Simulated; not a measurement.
# HfSnO4: the cell at several levels of theory, part 3 of 3

The system is HfSnO4, tetragonal host, a generated structure that needn't be the ground state.

Plane waves. Earlier steps stand in the parts before.

**4. Relaxing with PBEsol**

The cell of step 2 is the starting point.

Input file input.yaml:

```yaml
crystal:
  lattice:
    - [3.5997042033, 0.0, 0.0]
    - [0.0, 3.5997042033, 0.0]
    - [0.0, 0.0, 5.4248427896]
  atoms:
    - { symbol: Sn, position: [0.5, 0.5, 0.5] }
    - { symbol: Hf, position: [0.0, 0.0, 0.0] }
    - { symbol: O, position: [0.5, 0.0, 0.6844231017] }
    - { symbol: O, position: [0.0, 0.5, 0.8215577281] }
    - { symbol: O, position: [0.0, 0.5, 0.3155768983] }
    - { symbol: O, position: [0.5, 0.0, 0.1784422719] }
kpoints:
  mp_grid: { grid: [6, 6, 4] }
hamiltonian:
  xc: pbesol
scf:
  occupations: { method: fermi_dirac, width: 0.02 }
relax:
  f_tol: 0.005
  cell: {}
output:
  write_density: true
  write_potential: true
  elf: true
  volumetric_format: npy
```

On the command line:

```console
$ dft run input.yaml --threads 4 --pin off --max-ram 6451MiB --backend cpu --events-out ev --progress --plain --runs-dir out
```

The program printed:

```text
Warning: RAYON_NUM_THREADS=4 ignored (pool sized by the plan → 4); use --threads N
Engine: dft, aarch64-unknown-linux-gnu
Pseudopotentials: kind: paw
Pseudopotential: Sn, paw, valence charge 14, recommended cutoff 420 eV (normal), Sn.paw
Pseudopotential: Hf, paw, valence charge 26, recommended cutoff 420 eV (normal), Hf.paw
Pseudopotential: O, paw, valence charge 6, recommended cutoff 420 eV (normal), O.paw
Functional definition: PBEsol
  exchange = pbesol_x
  correlation = pbesol_c
Crystal: 6 atoms, lattice volume = 70.294 Å³
Basis set: ecut = 420 eV, 1387 PW (Γ), exchange–correlation on 50×50×80 points (8 copies of the dense FFT grid, shifted against one another)
Bands: 39, of which v1, the nominal top of the filled ones, is band 32 counted from 1 (31 counted from 0)
Symmetry: 8 space group operations
Space group: P-4m2 (ITA 115), of the structure as read, at distance tolerance 4.1e-5 Å
k-points: 30 of 144 (time reversal used)
Non-local potential: Sn, projectors of the file, l = 0: 2, l = 1: 2, l = 2: 2, l = 3: 2
Non-local potential: Hf, projectors of the file, l = 0: 3, l = 1: 2, l = 2: 2, l = 3: 3
Non-local potential: O, projectors of the file, l = 0: 2, l = 1: 2, l = 2: 1
PAW form: soft (Blöchl's): semilocal exchange-correlation on the pseudo side does not see the compensation charge
PAW frozen core: Sn, regenerated for the run's functional, and the local potential with it (the file was generated under x = pbe(κ = 0.804, μ = 0.2195149727645171), c = pbe(β = 0.06672455060314922))
PAW frozen core: Hf, regenerated for the run's functional, and the local potential with it (the file was generated under x = pbe(κ = 0.804, μ = 0.2195149727645171), c = pbe(β = 0.06672455060314922))
PAW frozen core: O, regenerated for the run's functional, and the local potential with it (the file was generated under x = pbe(κ = 0.804, μ = 0.2195149727645171), c = pbe(β = 0.06672455060314922))
PAW one-centre angular grid: Sn, 590 points (default); XC on 64 Gauss nodes
PAW one-centre angular grid: Hf, 590 points (default); XC on 64 Gauss nodes
PAW one-centre angular grid: O, 110 points (default); XC on 64 Gauss nodes
Initial density: superposition of atomic densities (neutral atoms: chi_scale 0, normalization atom), corrected by the library's trained network
Initial wavefunctions: pseudopotential atomic-orbital guess
Functional: x = pbesol(κ = 0.804, μ = 0.12345679012345678), c = pbesol(β = 0.046)
SCF iter   1: F=—  HF=-23796.249010 eV  |F-HF|=—  |Δ(HF+E_count)|=         —  Δρ=1.92e-2  dr2=2.21e-1  ethr=1.77e-3  ⟨swp⟩=6.0  Hψ=4388  notcnv=0
preconditioner: auto → Resta (q_TF=auto, 2.686 Å⁻¹)  ε∞=4.7  [insulator: Δε(μ)=1.588 eV  Ē_g=18.226 eV  σ=0.020 eV  W_gap=1.00  n_scr=20 (ndim 8)  ℏωp=34.9 eV  f_vac=0.044  D(μ)=0.00/eV (n_scr^D=0)  ε∞_Penn≈4.7]
SCF iter   2: F=—  HF=-23796.193305 eV  |F-HF|=—  |Δ(HF+E_count)|=   5.57e-2  Δρ=3.67e-3  dr2=3.97e-3  ethr=3.46e-4  ⟨swp⟩=2.0  Hψ=1873  notcnv=0  defer=68
SCF iter   3: F=—  HF=-23796.192403 eV  |F-HF|=—  |Δ(HF+E_count)|=   9.02e-4  Δρ=1.67e-3  dr2=1.13e-3  ethr=6.21e-6  ⟨swp⟩=2.0  Hψ=2058  notcnv=0  defer=68
SCF iter   4: F=—  HF=-23796.192416 eV  |F-HF|=—  |Δ(HF+E_count)|=   1.27e-5  Δρ=6.86e-4  dr2=2.18e-4  ethr=1.76e-6  ⟨swp⟩=2.0  Hψ=1887  notcnv=0  defer=68
SCF iter   5: F=—  HF=-23796.192330 eV  |F-HF|=—  |Δ(HF+E_count)|=   8.56e-5  Δρ=2.02e-4  dr2=2.08e-5  ethr=3.41e-7  ⟨swp⟩=2.1  Hψ=2051  notcnv=0  defer=68
SCF iter   6: F=—  HF=-23796.192332 eV  |F-HF|=—  |Δ(HF+E_count)|=   1.83e-6  Δρ=7.42e-5  dr2=3.64e-6  ethr=3.25e-8  ⟨swp⟩=2.0  Hψ=1722  notcnv=0  defer=68
SCF iter   7: F=—  HF=-23796.192332 eV  |F-HF|=—  |Δ(HF+E_count)|=   3.21e-7  Δρ=3.17e-5  dr2=6.81e-7  ethr=5.69e-9  ⟨swp⟩=2.0  Hψ=1507  notcnv=0  defer=68
SCF iter   8: F=-23796.192333 eV  HF=-23796.192333 eV  |F-HF|=3.06e-8  |Δ(HF+E_count)|=   3.02e-7  Δρ=7.84e-6  dr2=6.68e-8  ethr=1.56e-10  ⟨swp⟩=7.3  Hψ=8233  notcnv=0
SCF 1 converged in 8 iterations: F = -23796.192333 eV  dr2 = 6.68e-8
relax step   1: F+E_penalty+E_count = -23796.19233267 eV  Δ(F+E_penalty+E_count) = +0.000e0 eV  max|allowed force component| = 9.031e-2 eV/Å  Δτ_max = 0.0000 Å  P = -6.803 GPa  Ω = 70.294 Å³  (8 SCF iters, dr2 threshold 1.00e-7 eV, accepted)
Crystal: 6 atoms, lattice volume = 67.127 Å³
Basis set: ecut = 420 eV, 1293 PW (Γ), exchange–correlation on 50×50×80 points (8 copies of the dense FFT grid, shifted against one another)
Initial density: handed on by an earlier stage of this run
Initial wavefunctions: those handed on with the density
iter 1 solved again at ethr=6.88e-5 eV; its pass at ethr=3.10e-3 eV (dr2=4.40e-2 eV) is discarded
SCF iter   1: F=—  HF=-23796.274340 eV  |F-HF|=—  |Δ(HF+E_count)|=         —  Δρ=7.40e-3  dr2=4.40e-2  ethr=6.88e-5  ⟨swp⟩=2.0  Hψ=5665  notcnv=0
preconditioner: auto → Resta (q_TF=auto, 2.707 Å⁻¹)  ε∞=4.7  [insulator: Δε(μ)=1.995 eV  Ē_g=18.558 eV  σ=0.020 eV  W_gap=1.00  n_scr=20 (ndim 8)  ℏωp=35.7 eV  f_vac=0.034  D(μ)=0.00/eV (n_scr^D=0)  ε∞_Penn≈4.7]
SCF iter   2: F=—  HF=-23796.263368 eV  |F-HF|=—  |Δ(HF+E_count)|=   1.10e-2  Δρ=3.28e-3  dr2=1.08e-2  ethr=6.88e-5  ⟨swp⟩=2.2  Hψ=1704  notcnv=0
SCF iter   3: F=—  HF=-23796.260318 eV  |F-HF|=—  |Δ(HF+E_count)|=   3.05e-3  Δρ=1.31e-3  dr2=1.51e-3  ethr=1.70e-5  ⟨swp⟩=2.3  Hψ=1962  notcnv=0
SCF iter   4: F=—  HF=-23796.259903 eV  |F-HF|=—  |Δ(HF+E_count)|=   4.15e-4  Δρ=5.21e-4  dr2=2.07e-4  ethr=2.36e-6  ⟨swp⟩=2.1  Hψ=2309  notcnv=0
SCF iter   5: F=—  HF=-23796.259944 eV  |F-HF|=—  |Δ(HF+E_count)|=   4.11e-5  Δρ=2.54e-4  dr2=5.21e-5  ethr=3.24e-7  ⟨swp⟩=2.7  Hψ=1951  notcnv=0
SCF iter   6: F=—  HF=-23796.259953 eV  |F-HF|=—  |Δ(HF+E_count)|=   8.56e-6  Δρ=8.44e-5  dr2=3.64e-6  ethr=8.15e-8  ⟨swp⟩=2.0  Hψ=2129  notcnv=0
SCF iter   7: F=—  HF=-23796.259954 eV  |F-HF|=—  |Δ(HF+E_count)|=   1.72e-6  Δρ=6.65e-5  dr2=2.54e-6  ethr=9.37e-10  ⟨swp⟩=10.1  Hψ=10015  notcnv=0
SCF iter   8: F=-23796.259955 eV  HF=-23796.259955 eV  |F-HF|=2.74e-8  |Δ(HF+E_count)|=   1.69e-7  Δρ=2.12e-5  dr2=2.26e-7  ethr=9.37e-10  ⟨swp⟩=7.6  Hψ=8189  notcnv=0
SCF 2 converged in 8 iterations: F = -23796.259955 eV  dr2 = 2.26e-7
relax step   2: F+E_penalty+E_count = -23796.25995467 eV  Δ(F+E_penalty+E_count) = -6.762e-2 eV  max|allowed force component| = 1.613e-1 eV/Å  Δτ_max = 0.0233 Å  P = +1.988 GPa  Ω = 67.127 Å³  energy of the carried Pulay correction = +1.643e-2 eV  (8 SCF iters, dr2 threshold 6.00e-7 eV, accepted)
Crystal: 6 atoms, lattice volume = 67.695 Å³
iter 1 solved again at ethr=3.36e-6 eV; its pass at ethr=3.10e-3 eV (dr2=2.15e-3 eV) is discarded
SCF iter   1: F=—  HF=-23796.261500 eV  |F-HF|=—  |Δ(HF+E_count)|=         —  Δρ=1.44e-3  dr2=2.08e-3  ethr=3.36e-6  ⟨swp⟩=2.1  Hψ=5548  notcnv=0
preconditioner: auto → Resta (q_TF=auto, 2.703 Å⁻¹)  ε∞=4.7  [insulator: Δε(μ)=1.869 eV  Ē_g=18.486 eV  σ=0.020 eV  W_gap=1.00  n_scr=20 (ndim 8)  ℏωp=35.5 eV  f_vac=0.042  D(μ)=0.00/eV (n_scr^D=0)  ε∞_Penn≈4.7]
SCF iter   2: F=—  HF=-23796.260993 eV  |F-HF|=—  |Δ(HF+E_count)|=   5.08e-4  Δρ=6.40e-4  dr2=5.17e-4  ethr=3.25e-6  ⟨swp⟩=2.3  Hψ=1511  notcnv=0
SCF iter   3: F=—  HF=-23796.260848 eV  |F-HF|=—  |Δ(HF+E_count)|=   1.44e-4  Δρ=3.28e-4  dr2=8.63e-5  ethr=8.08e-7  ⟨swp⟩=2.0  Hψ=1718  notcnv=0
SCF iter   4: F=—  HF=-23796.260826 eV  |F-HF|=—  |Δ(HF+E_count)|=   2.26e-5  Δρ=1.06e-4  dr2=7.95e-6  ethr=1.35e-7  ⟨swp⟩=2.1  Hψ=2137  notcnv=0
SCF iter   5: F=—  HF=-23796.260828 eV  |F-HF|=—  |Δ(HF+E_count)|=   2.33e-6  Δρ=5.51e-5  dr2=2.21e-6  ethr=1.24e-8  ⟨swp⟩=2.0  Hψ=1759  notcnv=0
SCF iter   6: F=-23796.260828 eV  HF=-23796.260829 eV  |F-HF|=2.39e-7  |Δ(HF+E_count)|=   6.11e-7  Δρ=1.70e-5  dr2=1.55e-7  ethr=9.37e-10  ⟨swp⟩=7.3  Hψ=8487  notcnv=0
SCF 3 converged in 6 iterations: F = -23796.260828 eV  dr2 = 1.55e-7
relax step   3: F+E_penalty+E_count = -23796.26082845 eV  Δ(F+E_penalty+E_count) = -8.738e-4 eV  max|allowed force component| = 3.586e-2 eV/Å  Δτ_max = 0.0060 Å  P = +0.030 GPa  Ω = 67.695 Å³  energy of the carried Pulay correction = +1.343e-2 eV  (6 SCF iters, dr2 threshold 6.00e-7 eV, accepted)
[... 8 lines left out ...]
relax step   4: F+E_penalty+E_count = -23796.26115905 eV  Δ(F+E_penalty+E_count) = -3.306e-4 eV  max|allowed force component| = 1.907e-2 eV/Å  Δτ_max = 0.0021 Å  P = +0.020 GPa  Ω = 67.666 Å³  energy of the carried Pulay correction = +1.358e-2 eV  (4 SCF iters, dr2 threshold 8.04e-8 eV, accepted)
[... 10 lines left out ...]
relax step   5: F+E_penalty+E_count = -23796.26114095 eV  Δ(F+E_penalty+E_count) = +1.810e-5 eV  max|allowed force component| = 3.115e-2 eV/Å  Δτ_max = 0.0051 Å  P = -0.160 GPa  Ω = 67.663 Å³  energy of the carried Pulay correction = +1.359e-2 eV  (6 SCF iters, dr2 threshold 2.27e-8 eV, rejected (line search))
[... 12 lines left out ...]
relax step   6: F+E_penalty+E_count = -23796.26143099 eV  Δ(F+E_penalty+E_count) = -2.719e-4 eV  max|allowed force component| = 3.089e-3 eV/Å  Δτ_max = 0.0025 Å  P = -0.006 GPa  Ω = 67.634 Å³  energy of the carried Pulay correction = +1.375e-2 eV  (8 SCF iters, accepted)
[... 12 lines left out ...]
relax step   7: F+E_penalty+E_count = -23796.25030824 eV  Δ(F+E_penalty+E_count) = +1.112e-2 eV  max|allowed force component| = 3.516e-3 eV/Å  Δτ_max = 0.0000 Å  P = -0.271 GPa  Ω = 67.634 Å³  stress off target by 3.33e-1 GPa  SCF on the basis re-selected at this cell (its energy is not comparable with the rows above)  (7 SCF iters)
[... 10 lines left out ...]
relax step   8: F+E_penalty+E_count = -23796.25106631 eV  Δ(F+E_penalty+E_count) = -7.581e-4 eV  max|allowed force component| = 1.416e-3 eV/Å  Δτ_max = 0.0022 Å  P = +0.016 GPa  Ω = 67.512 Å³  energy of the carried Pulay correction = +6.387e-4 eV  (5 SCF iters, dr2 threshold 2.77e-7 eV, accepted)
iter 1 solved again at ethr=3.35e-8 eV; its pass at ethr=3.10e-3 eV (dr2=2.15e-5 eV) is discarded
SCF iter   1: F=—  HF=-23796.250537 eV  |F-HF|=—  |Δ(HF+E_count)|=         —  Δρ=2.41e-5  dr2=1.47e-7  ethr=3.35e-8  ⟨swp⟩=4.0  Hψ=7841  notcnv=0
preconditioner: auto → Resta (q_TF=auto, 2.704 Å⁻¹)  ε∞=4.7  [insulator: Δε(μ)=1.877 eV  Ē_g=18.497 eV  σ=0.020 eV  W_gap=1.00  n_scr=20 (ndim 8)  ℏωp=35.6 eV  f_vac=0.042  D(μ)=0.00/eV (n_scr^D=0)  ε∞_Penn≈4.7]
SCF iter   2: F=—  HF=-23796.250450 eV  |F-HF|=—  |Δ(HF+E_count)|=   8.67e-5  Δρ=1.09e-5  dr2=3.95e-8  ethr=2.29e-10  ⟨swp⟩=2.2  Hψ=2151  notcnv=0
SCF iter   3: F=—  HF=-23796.250450 eV  |F-HF|=—  |Δ(HF+E_count)|=  6.84e-10  Δρ=6.53e-6  dr2=1.10e-8  ethr=6.18e-11  ⟨swp⟩=2.0  Hψ=2109  notcnv=0
SCF iter   4: F=—  HF=-23796.250450 eV  |F-HF|=—  |Δ(HF+E_count)|=   1.25e-8  Δρ=1.47e-6  dr2=1.31e-9  ethr=1.72e-11  ⟨swp⟩=2.0  Hψ=1619  notcnv=0
SCF iter   5: F=—  HF=-23796.250450 eV  |F-HF|=—  |Δ(HF+E_count)|=  3.89e-10  Δρ=6.97e-7  dr2=2.94e-10  ethr=2.04e-12  ⟨swp⟩=2.0  Hψ=1742  notcnv=0
SCF iter   6: F=-23796.250450 eV  HF=-23796.250450 eV  |F-HF|=1.09e-11  |Δ(HF+E_count)|=  1.89e-10  Δρ=1.90e-7  dr2=1.48e-11  ethr=1.00e-12  ⟨swp⟩=5.2  Hψ=6037  notcnv=0
SCF 9 converged in 6 iterations: F = -23796.250450 eV  dr2 = 1.48e-11
relax step   9: F+E_penalty+E_count = -23796.25044990 eV  Δ(F+E_penalty+E_count) = +6.164e-4 eV  max|allowed force component| = 1.493e-3 eV/Å  Δτ_max = 0.0000 Å  P = +0.007 GPa  Ω = 67.512 Å³  stress off target by 7.46e-3 GPa  SCF on the basis re-selected at this cell (its energy is not comparable with the rows above)  (6 SCF iters)
basis re-selected at this cell: Δ(F+E_penalty+E_count) = +6.164e-4 eV, ΔP = -0.008 GPa vs the last step (what re-selecting the basis moved, of the pressure what is left beyond the Pulay correction that the steps carried, after the strain that the cell walked since its last selection, with what the two solves' SCF thresholds leave and, on support functions, any second-order correction that the steps lacked; it is no measure of the basis error at this ecutwfc). This SCF's stress stands 7.46e-3 GPa from its target on what of the cell is left free (relax.cell.stress_tol is 5.00e-2 GPa) and its largest allowed force component is 1.49e-3 eV/Å (relax.f_tol is 5.00e-3 eV/Å): within both
SCF converged after 6 iterations
Free energy (F): -23796.250450 eV
Harris-Foulkes:  -23796.250450 eV  (|F-HF|=1.09e-11)
Internal energy: -23796.250450 eV  (E = F + TS)
E sigma→0 (E₀):  -23796.250450 eV
Fermi energy:    13.366373 eV
--- Per-component energies (eV) ---
  E_band       = -31.599353
  E_kinetic    = 1311.935111
  E_local      = -7641.022350  (includes V_loc(G=0)·N_el)
  E_nonlocal   = -1071.265638
  E_hartree    = 3598.209378
  E_xc         = -966.032725
  E_vxc        = -734.893253  (∫ρ·V_xc dr)
  E_paw        = -11492.180940  (= ΣΔE_a)
  E_vpaw       = 907.218177  (= ΣTr[D̂ρ^β])
  E_aug_tail   = 0.009953  (compensation charges beyond the density's cutoff)
  E_ewald      = -7537.580323
  E_core_change = 1.677083  (= ΣΔE_core)
  E_smearing   = -0.000000  (= −TS)
  E_closure    = -0.000000  (closes the sum)
  Σ components = -23796.250450   (vs F -23796.250450, Δ=0.00e0)
--- Forces (eV/Å), atoms counted from 1 ---
  atom   1  Sn    -0.00000000     0.00000000     0.00000000
  atom   2  Hf    -0.00000000     0.00000000     0.00000000
  atom   3  O     -0.00000000    -0.00000000     0.00149324
  atom   4  O     -0.00000000     0.00000000     0.00067728
  atom   5  O     -0.00000000    -0.00000000    -0.00149324
  atom   6  O     -0.00000000     0.00000000    -0.00067728
  max |Σ_I F_I| component: 9.02e-17 eV/Å
--- Stress (GPa, compression-positive) ---
        0.007207       0.000000       0.000000
        0.000000       0.007207       0.000000
        0.000000       0.000000       0.007463
  P = ⅓ Tr σ = 0.0073 GPa (0.073 kbar)
--- Band table (eV; the first three rows and the last of 30) ---
  k-point 0: bands = ["-47.5469", "-16.4434", "-16.2358", "-16.2358", "-8.1791", "-7.6057", "-7.5926", "-7.5926", "-7.3967", "-6.1269", "-4.0872", "-3.3656", "-3.2390", "2.5748", "2.5748", "2.6016", "2.6096", "2.6105", "2.6105", "2.6892", "6.4228", "8.2699", "8.2699", "8.5838", "8.9033", "8.9033", "11.3948", "11.4503", "11.4503", "12.0403", "12.2811", "12.2811", "14.3048", "17.8505", "17.9696", "19.6452", "21.5982", "22.0198", "22.1027"]
  k-point 1: bands = ["-47.5469", "-16.4457", "-16.2358", "-16.2358", "-8.1797", "-7.6054", "-7.5922", "-7.5922", "-7.3968", "-5.9088", "-4.4901", "-3.5191", "-2.9598", "2.5751", "2.5751", "2.5958", "2.6096", "2.6110", "2.6110", "2.6889", "6.9519", "7.9203", "7.9203", "8.9264", "9.4620", "9.4620", "10.3440", "11.2281", "11.2281", "11.5038", "12.3005", "12.3005", "15.0925", "17.8507", "17.9463", "19.1654", "21.6654", "21.6654", "21.7525"]
  k-point 2: bands = ["-47.5469", "-16.4480", "-16.2358", "-16.2358", "-8.1802", "-7.6051", "-7.5918", "-7.5918", "-7.3968", "-5.4804", "-5.0656", "-3.5585", "-2.8312", "2.5754", "2.5754", "2.5911", "2.6096", "2.6116", "2.6116", "2.6876", "7.7232", "7.7232", "7.9869", "8.8909", "9.5294", "10.0016", "10.0016", "10.7988", "10.8705", "10.8705", "12.3241", "12.3241", "15.8726", "17.5102", "17.8510", "19.1483", "21.3894", "21.3894", "21.5605"]
  k-point 29: bands = ["-47.5353", "-16.5475", "-16.5475", "-16.3244", "-7.9566", "-7.9566", "-7.4865", "-7.4841", "-7.4754", "-4.2634", "-4.2634", "-3.1032", "-3.1032", "2.5482", "2.5648", "2.5649", "2.5776", "2.5776", "2.6394", "2.6394", "4.6016", "6.5335", "8.0237", "8.8285", "9.2559", "9.2559", "10.9260", "10.9260", "10.9745", "11.5908", "12.0971", "12.1695", "18.0477", "18.4003", "18.6155", "19.3176", "19.3176", "21.7744", "22.6454"]
--- Relaxed structure (7 steps of the walk, 6 accepted, 2 SCFs on fresh bases) ---
  F+E_penalty+E_count = -23796.25044990 eV   max|allowed force component| = 1.493e-3 eV/Å   (the final SCF, on the basis selected at the relaxed cell)
  cell:  # Å, volume = 67.5115 Å³
    - [3.562952441584944, 3.359673192290422e-34, 5.6274525970864564e-33]
    - [3.359673192290422e-34, 3.562952441584944, 0.0]
    - [8.480709503056924e-33, 0.0, 5.318118066655393]
  atoms:
    - { symbol: Sn, position: [0.5, 0.5, 0.4999999999999999] }
    - { symbol: Hf, position: [6.96646485412685e-35, -9.614780782634102e-85, 3.0311906883067404e-19] }
    - { symbol: O, position: [0.5, -5.345529420184391e-51, 0.6887919267072482] }
    - { symbol: O, position: [5.344671836086122e-34, 0.5, 0.8162082222532937] }
    - { symbol: O, position: [-3.7507446774618945e-34, 0.5, 0.31120807329275174] }
    - { symbol: O, position: [0.5, -5.345529420184391e-51, 0.1837917777467062] }
```

Wall time 17 s (4 threads of Arm Neoverse V2, shared host); peak memory 0.43 GiB.

The steps:

```csv
step,energy change (meV/atom),largest force (eV/Å),pressure (GPa),volume (Å³/atom)
1,0.0,0.0903,-6.80,11.716
2,-11.3,0.1613,1.99,11.188
3,-11.4,0.0359,0.03,11.282
4,-11.5,0.0191,0.02,11.278
5*,-11.5,0.0311,-0.16,11.277
6,-11.5,0.0031,-0.01,11.272
7,-9.7,0.0035,-0.27,11.272
8,-9.8,0.0014,0.02,11.252
9,-9.7,0.0015,0.01,11.252
```

A star marks a trial step that the optimiser took back.

Steps 7, 9 solve the same cell on a plane-wave basis chosen anew, so the energy can jump there without a move.

The table lists every geometry solved, with passes on a fresh basis, whose energies don't compare exactly with the rows above.

|  | before | after | change |
| --- | --- | --- | --- |
| a (Å) | 3.600 | 3.563 | -1.02 % |
| c (Å) | 5.425 | 5.318 | -1.97 % |
| volume (Å³/atom) | 11.716 | 11.252 | -3.96 % |
| shortest distance (Å) | 2.044 | 2.032 | -0.57 % |
| space group | P-4m2 | P-4m2 | same |

**5. All levels compared**

The summary covers parts 1 to 3.

| level | a (Å) | c (Å) | volume (Å³/atom) | space group | SCF geometries |
| --- | --- | --- | --- | --- | --- |
| PBE | 3.600 | 5.425 | 11.716 | P-4m2 | 14 |
| r2SCAN | 3.564 | 5.338 | 11.303 | P-4m2 | 7 |
| PBEsol | 3.563 | 5.318 | 11.252 | P-4m2 | 9 |

In words: From the start to the first minimum the volume moved by +24.9 %. PBEsol gives the smallest cell and PBE the largest; they differ by 4.1 % in volume, a mean of 1.4 % in length. The meshes differ: PBE 8×8×6, r2SCAN 6×6×4, PBEsol 6×6×4.
